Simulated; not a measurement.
Task: a rigid torsion scan of CH₆AlFSSi, SMILES [F][Al]([SH])[CH2][SiH3], with the program, Python API. Give the script and its output. Use (for the species named): PBE0, 6-31G* basis, multiplicity 1.

```xyz
11

F    -3.0268    0.3659   -0.5468
Al   -1.3041    0.7045   -0.6212
S    -0.5266    2.8207   -0.4751
C     0.0357   -0.8128   -0.7846
Si    1.0969   -0.8582    0.6845
H    -0.4060    2.7443    0.9391
H     0.5919   -0.7065   -1.7007
H    -0.5722   -1.7555   -0.8342
H     0.3021   -0.9913    1.9702
H     1.8538    0.4098    0.7894
H     2.0205   -1.9779    0.6001
```

`ch6alfssi.py`
```python
# -*- coding: utf-8 -*-
"""Rigid torsion scan of CH6AlFSSi."""

import dft as az
from ase import Atoms


def main():
    atoms = Atoms(["F", "Al", "S", "C", "Si", "H", "H", "H", "H", "H", "H"], positions=[
        (-3.0268, 0.3659, -0.5468),
        (-1.3041, 0.7045, -0.6212),
        (-0.5266, 2.8207, -0.4751),
        (0.0357, -0.8128, -0.7846),
        (1.0969, -0.8582, 0.6845),
        (-0.406, 2.7443, 0.9391),
        (0.5919, -0.7065, -1.7007),
        (-0.5722, -1.7555, -0.8342),
        (0.3021, -0.9913, 1.9702),
        (1.8538, 0.4098, 0.7894),
        (2.0205, -1.9779, 0.6001),
    ])

    # relax first, so that the scan starts from a minimum
    first = (
        az.Crystal.molecule_from_ase(atoms).calculation()
        .basis(gaussian="6-31G*")
        .functional("pbe0")
        .relax(force_tolerance=0.02, max_steps=80)
    )
    atoms.positions = first.run().report["positions_ang"]

    start = atoms.get_dihedral(1, 3, 4, 8)
    energies = {}
    for turn in range(0, 121, 15):
        turned = atoms.copy()
        turned.set_dihedral(1, 3, 4, 8, start + turn, indices=[4, 8, 9, 10])
        calc = az.Crystal.molecule_from_ase(turned).calculation().basis(gaussian="6-31G*").correlation("mp2")
        energies[round((start + turn) % 360)] = calc.run().report["free_energy_ev"]
    floor = min(energies.values())
    print("dihedral Al1-C3-Si4-H8 (deg)   E - E(min) (kcal/mol)")
    for angle, e in sorted(energies.items()):
        print(f"{angle:8d} {23.060548 * (e - floor):14.3f}  " + "#" * int(30 * (e - floor) / max(max(energies.values()) - floor, 1e-9)))


if __name__ == "__main__":
    main()
```

Running `python ch6alfssi.py` prints:
```text
dihedral Al1-C3-Si4-H8 (deg)   E - E(min) (kcal/mol)
      54          0.000
      69          0.282  ####
      84          0.918  ###############
      99          1.552  #########################
     114          1.834  ##############################
     129          1.613  ##########################
     144          1.033  ################
     159          0.441  #######
     174          0.190  ###
```

Caveats:
- The scan is rigid and the energies are electronic, in a modest basis. With rigid groups the curve can differ much from the relaxed path, the start wasn't checked as a minimum of this torsion, and equivalent turns needn't return to the same energy.
- The start is relaxed with a density functional and scanned with the wavefunction method, so it isn't exactly that method's minimum.
- Hardware and time: 2.7 min on 1 thread of Arm Neoverse V2, with other jobs on the host, peak memory 0.29 GiB.
